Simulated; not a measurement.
# K2Si2Ag: one candidate structure, part 3 of 3

Where does K2Si2Ag go from the start given, CaMg2As2 type (P-3m1, No. 164)?

DFT PBE, scalar-relativistic, plane waves, PAW. Earlier steps stand in the parts before.

**4. Full relaxation (candidate A)**

Contents of input.yaml:

```yaml
crystal:
  lattice:
    - [4.3514166396, 0.0, 0.0]
    - [-2.1757083198, 3.7684373524, 0.0]
    - [0.0, 0.0, 10.285785436]
  atoms:
    - { symbol: K, position: [0.3333333333, 0.6666666667, 0.7065178251] }
    - { symbol: K, position: [0.6666666667, 0.3333333333, 0.2934821749] }
    - { symbol: Si, position: [0.3333333333, 0.6666666667, 0.0678051321] }
    - { symbol: Si, position: [0.6666666667, 0.3333333333, 0.9321948679] }
    - { symbol: Ag, position: [0.0, 0.0, 0.0] }
basis:
  ecutwfc: 420
kpoints:
  mp_grid: { grid: [12, 12, 4] }
hamiltonian:
  xc: pbe
scf:
  occupations: { method: gaussian, width: 0.1 }
output:
  forces: true
  stress: true
  eigenvalues: true
relax:
  adjacent_minimum: "off"
  f_tol: 0.01
  max_steps: 80
  cell: { stress_tol: 0.05 }
```

On the command line:

```bash
dft run input.yaml --threads 1 --pin off --max-ram 2560MiB --backend cpu --events-out ev --progress --plain --runs-dir out
```

Output:

```text
Warning: RAYON_NUM_THREADS=1 ignored (pool sized by the plan → 1); use --threads N
Engine: dft, aarch64-unknown-linux-gnu
Pseudopotentials: kind: paw
Pseudopotential: K, paw, valence charge 9, recommended cutoff 420 eV (normal), K.paw
Pseudopotential: Si, paw, valence charge 4, recommended cutoff 420 eV (normal), Si.paw
Pseudopotential: Ag, paw, valence charge 19, recommended cutoff 420 eV (normal), Ag.paw
Functional definition: PBE
  parameter kappa = 0.804
  parameter beta = 0.06672455060314922
  exchange = pbe_x(kappa = kappa, mu = beta*pi^2/3)
  correlation = pbe_c(beta = beta)
Crystal: 5 atoms, lattice volume = 168.667 Å³
Basis set: ecut = 420 eV, 3353 PW (Γ), exchange–correlation on 60×60×144 points (8 copies of the dense FFT grid, shifted against one another)
Bands: 28, of which v1, the nominal top of the filled ones, is band 23 counted from 1 (22 counted from 0)
Symmetry: 12 space group operations
Space group: P-3m1 (ITA 164), of the structure as read, at distance tolerance 5.5e-5 Å
k-points: 69 of 576
Non-local potential: K, projectors of the file, l = 0: 3, l = 1: 2, l = 2: 2
Non-local potential: Si, projectors of the file, l = 0: 2, l = 1: 2, l = 2: 2
Non-local potential: Ag, projectors of the file, l = 0: 3, l = 1: 2, l = 2: 2, l = 3: 1
PAW form: soft (Blöchl's): semilocal exchange-correlation on the pseudo side does not see the compensation charge
PAW one-centre angular grid: K, 110 points (default); XC on 64 Gauss nodes
PAW one-centre angular grid: Si, 110 points (default); XC on 64 Gauss nodes
PAW one-centre angular grid: Ag, 590 points (default); XC on 64 Gauss nodes
Initial density: superposition of atomic densities (neutral atoms: chi_scale 0, normalization atom), corrected by the library's trained network
Initial wavefunctions: pseudopotential atomic-orbital guess
Functional: x = pbe(κ = 0.804, μ = 0.2195149727645171), c = pbe(β = 0.06672455060314922)
SCF iter   1: F=—  HF=-11937.066070 eV  |F-HF|=—  |Δ(HF+E_count)|=         —  Δρ=2.71e-3  dr2=7.30e-2  ethr=1.77e-3  ⟨swp⟩=7.2  Hψ=9148  notcnv=0
preconditioner: auto → LDOS  [metal: Δε(μ)=0.038 eV  Ē_g=10.419 eV  σ=0.100 eV  W_gap=0.21  n_scr=36 (ndim 8)  ℏωp=16.4 eV  f_vac=0.064  D(μ)=2.56/eV (n_scr^D=4)  β→1.0]
SCF iter   2: F=—  HF=-11937.062925 eV  |F-HF|=—  |Δ(HF+E_count)|=   3.15e-3  Δρ=2.44e-3  dr2=1.63e-2  ethr=1.62e-4  ⟨swp⟩=2.1  Hψ=3080  notcnv=0  defer=10
SCF iter   3: F=—  HF=-11937.060001 eV  |F-HF|=—  |Δ(HF+E_count)|=   2.92e-3  Δρ=1.09e-3  dr2=2.74e-3  ethr=3.62e-5  ⟨swp⟩=2.0  Hψ=2699  notcnv=0  defer=10
SCF iter   4: F=—  HF=-11937.059692 eV  |F-HF|=—  |Δ(HF+E_count)|=   3.09e-4  Δρ=3.12e-4  dr2=3.31e-4  ethr=6.08e-6  ⟨swp⟩=2.1  Hψ=2606  notcnv=0  defer=10
SCF iter   5: F=—  HF=-11937.059671 eV  |F-HF|=—  |Δ(HF+E_count)|=   2.08e-5  Δρ=7.58e-5  dr2=2.03e-5  ethr=7.36e-7  ⟨swp⟩=2.0  Hψ=2380  notcnv=0  defer=10
SCF iter   6: F=—  HF=-11937.059677 eV  |F-HF|=—  |Δ(HF+E_count)|=   6.22e-6  Δρ=2.48e-5  dr2=1.69e-6  ethr=4.51e-8  ⟨swp⟩=2.9  Hψ=3060  notcnv=0  defer=8
SCF iter   7: F=—  HF=-11937.059678 eV  |F-HF|=—  |Δ(HF+E_count)|=   8.16e-7  Δρ=1.15e-5  dr2=4.95e-7  ethr=3.76e-9  ⟨swp⟩=2.0  Hψ=3035  notcnv=0  defer=6
SCF iter   8: F=-11937.059678 eV  HF=-11937.059678 eV  |F-HF|=6.28e-9  |Δ(HF+E_count)|=   2.48e-8  Δρ=2.46e-6  dr2=1.77e-8  ethr=2.22e-10  ⟨swp⟩=6.3  Hψ=8233  notcnv=0
SCF 1 converged in 8 iterations: F = -11937.059678 eV  dr2 = 1.77e-8
relax step   1: F+E_penalty+E_count = -11937.05967802 eV  Δ(F+E_penalty+E_count) = +0.000e0 eV  max|allowed force component| = 1.063e-1 eV/Å  Δτ_max = 0.0000 Å  P = -0.065 GPa  Ω = 168.667 Å³  (8 SCF iters, dr2 threshold 1.00e-7 eV, accepted)
Crystal: 5 atoms, lattice volume = 169.046 Å³
Basis set: ecut = 420 eV, 3341 PW (Γ), exchange–correlation on 60×60×144 points (8 copies of the dense FFT grid, shifted against one another)
Initial density: handed on by an earlier stage of this run
Initial wavefunctions: those handed on with the density
iter 1 solved again at ethr=1.60e-5 eV; its pass at ethr=3.10e-3 eV (dr2=7.19e-3 eV) is discarded
SCF iter   1: F=—  HF=-11937.065292 eV  |F-HF|=—  |Δ(HF+E_count)|=         —  Δρ=7.58e-4  dr2=7.11e-3  ethr=1.60e-5  ⟨swp⟩=1.4  Hψ=10327  notcnv=0
preconditioner: auto → LDOS  [metal: Δε(μ)=0.039 eV  Ē_g=10.454 eV  σ=0.100 eV  W_gap=0.21  n_scr=36 (ndim 8)  ℏωp=16.4 eV  f_vac=0.036  D(μ)=2.51/eV (n_scr^D=4)  β→1.0]
SCF iter   2: F=—  HF=-11937.064510 eV  |F-HF|=—  |Δ(HF+E_count)|=   7.82e-4  Δρ=6.29e-4  dr2=6.54e-4  ethr=1.58e-5  ⟨swp⟩=2.0  Hψ=2644  notcnv=0
SCF iter   3: F=—  HF=-11937.064310 eV  |F-HF|=—  |Δ(HF+E_count)|=   2.00e-4  Δρ=2.51e-4  dr2=1.94e-4  ethr=1.45e-6  ⟨swp⟩=2.0  Hψ=3212  notcnv=0
SCF iter   4: F=—  HF=-11937.064270 eV  |F-HF|=—  |Δ(HF+E_count)|=   3.96e-5  Δρ=8.27e-5  dr2=2.58e-5  ethr=4.30e-7  ⟨swp⟩=2.0  Hψ=2346  notcnv=0
SCF iter   5: F=—  HF=-11937.064266 eV  |F-HF|=—  |Δ(HF+E_count)|=   4.15e-6  Δρ=2.27e-5  dr2=1.24e-6  ethr=5.74e-8  ⟨swp⟩=2.0  Hψ=2478  notcnv=0
SCF iter   6: F=-11937.064266 eV  HF=-11937.064266 eV  |F-HF|=4.35e-8  |Δ(HF+E_count)|=   1.21e-8  Δρ=4.17e-6  dr2=4.13e-8  ethr=1.11e-9  ⟨swp⟩=6.3  Hψ=7854  notcnv=0
SCF 2 converged in 6 iterations: F = -11937.064266 eV  dr2 = 4.13e-8
relax step   2: F+E_penalty+E_count = -11937.06426593 eV  Δ(F+E_penalty+E_count) = -4.588e-3 eV  max|allowed force component| = 3.319e-2 eV/Å  Δτ_max = 0.0189 Å  P = -0.123 GPa  Ω = 169.046 Å³  energy of the carried Pulay correction = -2.991e-5 eV  (6 SCF iters, dr2 threshold 5.00e-7 eV, accepted)
Crystal: 5 atoms, lattice volume = 168.627 Å³
Basis set: ecut = 420 eV, 3281 PW (Γ), exchange–correlation on 60×60×144 points (8 copies of the dense FFT grid, shifted against one another)
iter 1 solved again at ethr=4.24e-6 eV; its pass at ethr=3.10e-3 eV (dr2=1.91e-3 eV) is discarded
SCF iter   1: F=—  HF=-11937.066812 eV  |F-HF|=—  |Δ(HF+E_count)|=         —  Δρ=9.46e-4  dr2=1.93e-3  ethr=4.24e-6  ⟨swp⟩=2.0  Hψ=11465  notcnv=0
preconditioner: auto → LDOS  [metal: Δε(μ)=0.014 eV  Ē_g=10.460 eV  σ=0.100 eV  W_gap=0.08  n_scr=36 (ndim 8)  ℏωp=16.4 eV  f_vac=0.046  D(μ)=2.16/eV (n_scr^D=4)  β→1.0]
SCF iter   2: F=—  HF=-11937.066893 eV  |F-HF|=—  |Δ(HF+E_count)|=   8.17e-5  Δρ=1.14e-3  dr2=2.12e-3  ethr=4.24e-6  ⟨swp⟩=2.0  Hψ=3489  notcnv=0
SCF iter   3: F=—  HF=-11937.066363 eV  |F-HF|=—  |Δ(HF+E_count)|=   5.30e-4  Δρ=1.91e-4  dr2=6.08e-5  ethr=4.24e-6  ⟨swp⟩=2.0  Hψ=3342  notcnv=0
SCF iter   4: F=—  HF=-11937.066357 eV  |F-HF|=—  |Δ(HF+E_count)|=   6.07e-6  Δρ=4.57e-5  dr2=4.48e-6  ethr=1.35e-7  ⟨swp⟩=2.0  Hψ=3294  notcnv=0
SCF iter   5: F=—  HF=-11937.066359 eV  |F-HF|=—  |Δ(HF+E_count)|=   1.78e-6  Δρ=1.39e-5  dr2=8.73e-7  ethr=9.95e-9  ⟨swp⟩=2.0  Hψ=3088  notcnv=0
SCF iter   6: F=-11937.066359 eV  HF=-11937.066359 eV  |F-HF|=7.74e-9  |Δ(HF+E_count)|=   5.13e-7  Δρ=6.05e-6  dr2=1.22e-7  ethr=2.76e-10  ⟨swp⟩=3.4  Hψ=8009  notcnv=0
SCF 3 converged in 6 iterations: F = -11937.066359 eV  dr2 = 1.22e-7
relax step   3: F+E_penalty+E_count = -11937.06635912 eV  Δ(F+E_penalty+E_count) = -2.093e-3 eV  max|allowed force component| = 2.752e-2 eV/Å  Δτ_max = 0.0175 Å  P = -0.018 GPa  Ω = 168.627 Å³  energy of the carried Pulay correction = +3.104e-6 eV  (6 SCF iters, dr2 threshold 1.24e-7 eV, accepted)
Crystal: 5 atoms, lattice volume = 168.422 Å³
Basis set: ecut = 420 eV, 3257 PW (Γ), exchange–correlation on 60×60×144 points (8 copies of the dense FFT grid, shifted against one another)
iter 1 solved again at ethr=3.10e-6 eV; its pass at ethr=3.10e-3 eV (dr2=1.40e-3 eV) is discarded
SCF iter   1: F=—  HF=-11937.066756 eV  |F-HF|=—  |Δ(HF+E_count)|=         —  Δρ=2.89e-4  dr2=1.45e-3  ethr=3.10e-6  ⟨swp⟩=1.9  Hψ=8510  notcnv=0
preconditioner: auto → LDOS  [metal: Δε(μ)=0.020 eV  Ē_g=10.464 eV  σ=0.100 eV  W_gap=0.11  n_scr=36 (ndim 8)  ℏωp=16.4 eV  f_vac=0.042  D(μ)=2.25/eV (n_scr^D=4)  β→1.0]
SCF iter   2: F=—  HF=-11937.066621 eV  |F-HF|=—  |Δ(HF+E_count)|=   1.35e-4  Δρ=2.84e-4  dr2=1.41e-4  ethr=3.10e-6  ⟨swp⟩=2.0  Hψ=2579  notcnv=0
SCF iter   3: F=—  HF=-11937.066588 eV  |F-HF|=—  |Δ(HF+E_count)|=   3.31e-5  Δρ=1.35e-4  dr2=4.65e-5  ethr=3.14e-7  ⟨swp⟩=2.0  Hψ=3174  notcnv=0
SCF iter   4: F=—  HF=-11937.066563 eV  |F-HF|=—  |Δ(HF+E_count)|=   2.53e-5  Δρ=3.35e-5  dr2=5.63e-6  ethr=1.03e-7  ⟨swp⟩=2.0  Hψ=2329  notcnv=0
SCF iter   5: F=—  HF=-11937.066562 eV  |F-HF|=—  |Δ(HF+E_count)|=   9.33e-7  Δρ=6.45e-6  dr2=2.19e-7  ethr=1.25e-8  ⟨swp⟩=2.0  Hψ=2346  notcnv=0
SCF iter   6: F=-11937.066562 eV  HF=-11937.066562 eV  |F-HF|=3.49e-9  |Δ(HF+E_count)|=   1.05e-8  Δρ=1.77e-6  dr2=1.23e-8  ethr=1.05e-10  ⟨swp⟩=4.9  Hψ=6773  notcnv=0
SCF 4 converged in 6 iterations: F = -11937.066562 eV  dr2 = 1.23e-8
relax step   4: F+E_penalty+E_count = -11937.06656162 eV  Δ(F+E_penalty+E_count) = -2.025e-4 eV  max|allowed force component| = 6.095e-3 eV/Å  Δτ_max = 0.0055 Å  P = +0.020 GPa  Ω = 168.422 Å³  energy of the carried Pulay correction = +1.935e-5 eV  (6 SCF iters, dr2 threshold 4.73e-8 eV, accepted)
Initial wavefunctions: pseudopotential atomic-orbital guess (no wavefunctions were taken with the density)
iter 1 solved again at ethr=8.94e-7 eV; its pass at ethr=3.10e-3 eV (dr2=4.02e-4 eV) is discarded
SCF iter   1: F=—  HF=-11937.066533 eV  |F-HF|=—  |Δ(HF+E_count)|=         —  Δρ=1.50e-5  dr2=6.78e-8  ethr=8.94e-7  ⟨swp⟩=3.0  Hψ=13684  notcnv=0
eigensolver tolerance schedule: the retry pair's looser diagonalisation over-reported the residual by 5932.97 of it (diagonalisation noise at an unbounded share of the residual, at the tolerance the schedule requests for it); recorded, not acted on — ethr = c·dr2/N_el stays at c = 1.0e-1
preconditioner: auto → LDOS  [metal: Δε(μ)=0.009 eV  Ē_g=10.470 eV  σ=0.100 eV  W_gap=0.05  n_scr=36 (ndim 8)  ℏωp=16.4 eV  f_vac=0.042  D(μ)=2.23/eV (n_scr^D=4)  β→1.0]
SCF iter   2: F=—  HF=-11937.066530 eV  |F-HF|=—  |Δ(HF+E_count)|=   2.75e-6  Δρ=3.36e-6  dr2=1.36e-8  ethr=1.51e-10  ⟨swp⟩=3.3  Hψ=4260  notcnv=0
SCF iter   3: F=—  HF=-11937.066530 eV  |F-HF|=—  |Δ(HF+E_count)|=   2.47e-9  Δρ=1.74e-6  dr2=5.45e-9  ethr=3.01e-11  ⟨swp⟩=2.0  Hψ=3481  notcnv=0
SCF iter   4: F=—  HF=-11937.066530 eV  |F-HF|=—  |Δ(HF+E_count)|=  5.40e-10  Δρ=3.74e-7  dr2=4.64e-10  ethr=1.21e-11  ⟨swp⟩=2.9  Hψ=3753  notcnv=0
SCF iter   5: F=—  HF=-11937.066530 eV  |F-HF|=—  |Δ(HF+E_count)|=  2.00e-11  Δρ=1.64e-7  dr2=8.82e-11  ethr=1.03e-12  ⟨swp⟩=2.1  Hψ=3064  notcnv=0
SCF iter   6: F=-11937.066530 eV  HF=-11937.066530 eV  |F-HF|=1.46e-11  |Δ(HF+E_count)|=  9.09e-12  Δρ=5.22e-8  dr2=1.86e-11  ethr=1.00e-12  ⟨swp⟩=4.9  Hψ=6761  notcnv=0
SCF 5 converged in 6 iterations: F = -11937.066530 eV  dr2 = 1.86e-11
relax step   5: F+E_penalty+E_count = -11937.06652978 eV  Δ(F+E_penalty+E_count) = +3.184e-5 eV  max|allowed force component| = 6.060e-3 eV/Å  Δτ_max = 0.0000 Å  P = +0.020 GPa  Ω = 168.422 Å³  stress off target by 4.16e-2 GPa  SCF on the basis re-selected at this cell (its energy is not comparable with the rows above)  (6 SCF iters)
basis re-selected at this cell: Δ(F+E_penalty+E_count) = +3.184e-5 eV, ΔP = +0.000 GPa vs the last step (what re-selecting the basis moved, of the pressure what is left beyond the Pulay correction that the steps carried, after the strain that the cell walked since its last selection, with what the two solves' SCF thresholds leave and, on support functions, any second-order correction that the steps lacked; it is no measure of the basis error at this ecutwfc). This SCF's stress stands 4.16e-2 GPa from its target on what of the cell is left free (relax.cell.stress_tol is 5.00e-2 GPa) and its largest allowed force component is 6.06e-3 eV/Å (relax.f_tol is 1.00e-2 eV/Å): within both
SCF converged after 6 iterations
Free energy (F): -11937.066530 eV
Harris-Foulkes:  -11937.066530 eV  (|F-HF|=1.46e-11)
Internal energy: -11937.055389 eV  (E = F + TS)
E sigma→0 (E₀):  -11937.060959 eV
Entropy (-TS):   -0.011141 eV (-2.228 meV/atom)
Fermi energy:    5.239833 eV
--- Per-component energies (eV) ---
  E_band       = -700.672411
  E_kinetic    = 1110.208539
  E_local      = -7344.057708  (includes V_loc(G=0)·N_el)
  E_nonlocal   = 154.390723
  E_hartree    = 3252.149886
  E_xc         = -564.050434
  E_vxc        = -656.122140  (∫ρ·V_xc dr)
  E_paw        = -6487.762188  (= ΣΔE_a)
  E_vpaw       = -469.392178  (= ΣTr[D̂ρ^β])
  E_aug_tail   = 0.000314  (compensation charges beyond the density's cutoff)
  E_ewald      = -2057.934520
  E_smearing   = -0.011141  (= −TS)
  E_closure    = -0.000000  (closes the sum)
  Σ components = -11937.066530   (vs F -11937.066530, Δ=0.00e0)
--- Forces (eV/Å), atoms counted from 1 ---
  atom   1  K     -0.00000000    -0.00000000    -0.00605993
  atom   2  K      0.00000000     0.00000000     0.00605993
  atom   3  Si    -0.00000000    -0.00000000     0.00201567
  atom   4  Si     0.00000000     0.00000000    -0.00201567
  atom   5  Ag     0.00000000     0.00000000     0.00000000
  max |Σ_I F_I| component: 9.25e-18 eV/Å
--- Stress (GPa, compression-positive) ---
        0.008860      -0.000000       0.000000
       -0.000000       0.008860      -0.000000
       -0.000000      -0.000000       0.041587
  P = ⅓ Tr σ = 0.0198 GPa (0.198 kbar)
--- Band table (eV; the first three rows and the last of 69) ---
  k-point 0: bands = ["-88.0532", "-51.5687", "-51.5687", "-51.3790", "-26.2688", "-26.2680", "-9.8034", "-9.7686", "-9.7236", "-9.7236", "-9.7220", "-9.7220", "-5.3781", "-1.4158", "-1.4158", "-0.4273", "-0.2682", "-0.2682", "-0.1638", "3.6037", "5.0050", "5.4655", "5.7292", "5.7292", "6.0968", "6.0968", "6.5106", "9.0157"]
  k-point 1: bands = ["-88.0532", "-51.5687", "-51.5687", "-51.3790", "-26.2687", "-26.2680", "-9.7985", "-9.7735", "-9.7235", "-9.7235", "-9.7221", "-9.7221", "-5.3775", "-1.4158", "-1.4158", "-0.4342", "-0.2683", "-0.2683", "-0.1618", "3.7406", "4.6790", "5.4484", "5.7295", "5.7295", "6.0963", "6.0963", "6.9729", "8.7154"]
  k-point 2: bands = ["-88.0532", "-51.5687", "-51.5687", "-51.3790", "-26.2687", "-26.2680", "-9.7892", "-9.7829", "-9.7233", "-9.7233", "-9.7222", "-9.7222", "-5.3769", "-1.4158", "-1.4158", "-0.4410", "-0.2682", "-0.2682", "-0.1599", "4.0357", "4.2444", "5.4446", "5.7297", "5.7297", "6.0957", "6.0957", "7.6625", "8.0906"]
  k-point 68: bands = ["-88.0532", "-51.5692", "-51.5692", "-51.3789", "-26.2588", "-26.2588", "-9.8178", "-9.8178", "-9.8119", "-9.8088", "-9.7517", "-9.7517", "-3.0329", "-3.0329", "-0.7653", "-0.5674", "-0.5674", "-0.0753", "-0.0753", "0.5928", "3.7260", "3.7260", "4.8617", "7.0558", "7.4387", "7.4387", "7.9412", "7.9412"]
--- Relaxed structure (4 steps of the walk, 4 accepted, 1 SCFs on fresh bases) ---
  F+E_penalty+E_count = -11937.06652978 eV   max|allowed force component| = 6.060e-3 eV/Å   (the final SCF, on the basis selected at the relaxed cell)
  cell:  # Å, volume = 168.4217 Å³
    - [4.31757665763691, 8.494073954941398e-33, 3.617201601494037e-18]
    - [-2.158788328818455, 3.739131068300272, -1.808600800747018e-18]
    - [8.55026365732391e-18, 5.736602872354578e-33, 10.432471678991316]
  atoms:
    - { symbol: K, position: [0.33333333333333326, 0.6666666666666665, 0.7095242415433304] }
    - { symbol: K, position: [0.6666666666666666, 0.33333333333333326, 0.2904757584566695] }
    - { symbol: Si, position: [0.33333333333333326, 0.6666666666666665, 0.07019870666360345] }
    - { symbol: Si, position: [0.6666666666666666, 0.33333333333333326, 0.9298012933363964] }
    - { symbol: Ag, position: [-1.6882102486717746e-34, 5.110685847477344e-35, -1.0119150278433673e-19] }
```

Run time: 86 s. Hardware: 1 thread of Arm Neoverse V2, shared host; peak memory 0.56 GiB.

Relaxation path:

| step | energy from step 1 (eV/cell) | largest force component (eV/Å) | pressure (GPa) | volume (Å³) |
| --- | --- | --- | --- | --- |
| 1 | 0.0000 | 0.1063 | -0.06 | 168.67 |
| 2 | -0.0046 | 0.0332 | -0.12 | 169.05 |
| 3 | -0.0067 | 0.0275 | -0.02 | 168.63 |
| 4 | -0.0069 | 0.0061 | 0.02 | 168.42 |
| 5 | -0.0069 | 0.0061 | 0.02 | 168.42 |

Step 1 is the start. Step 5 repeats the geometry before it on a plane-wave basis chosen anew for that cell, so its energy need not be comparable with the rows above.

|  | before | after | change |
| --- | --- | --- | --- |
| a (Å) | 4.351 | 4.318 | -0.8 % |
| b (Å) | 4.351 | 4.318 | -0.8 % |
| c (Å) | 10.286 | 10.432 | +1.4 % |
| volume (Å³/atom) | 33.73 | 33.68 | -0.1 % |
| shortest distance (Å) | 2.607 | 2.598 | -0.4 % |
| space group (0.01 Å) | P-3m1 | P-3m1 | same |

Forces and stress were held to the start's 12 operations: a distortion of lower symmetry was not tested.

**5. Ranking**

What follows sums up all 3 parts.

Formation energies count from the elements, computed with the same settings in runs not shown here.

Rows marked E are candidates relaxed earlier by the same steps.

| candidate | start | space group at the end | atoms | volume (Å³/atom) | energy above the lowest (meV/atom) | gap on the mesh (eV) | formation energy (eV/atom) |
| --- | --- | --- | --- | --- | --- | --- | --- |
| E2 | EuMn2P2 type (P-3m1, No. 164) | P-3m1 | 5 | 33.71 | 0.0 | 0.00 | +0.135 |
| A | CaMg2As2 type (P-3m1, No. 164) | P-3m1 | 5 | 33.68 | 0.0 | 0.00 | +0.135 |
| E1 | ThCr2Si2 type (I4/mmm, No. 139) | I4/mmm | 5 | 30.23 | 426.9 | 0.00 | +0.562 |

What this shows: E2 and A end within 0.1 meV/atom of each other in the same space group, most likely the same structure. The ranking holds among these candidates alone. The lowest formation energy here, +0.14 eV/atom, is positive, so the elements lie lower than the structures tried; another structure of the compound can lie lower.
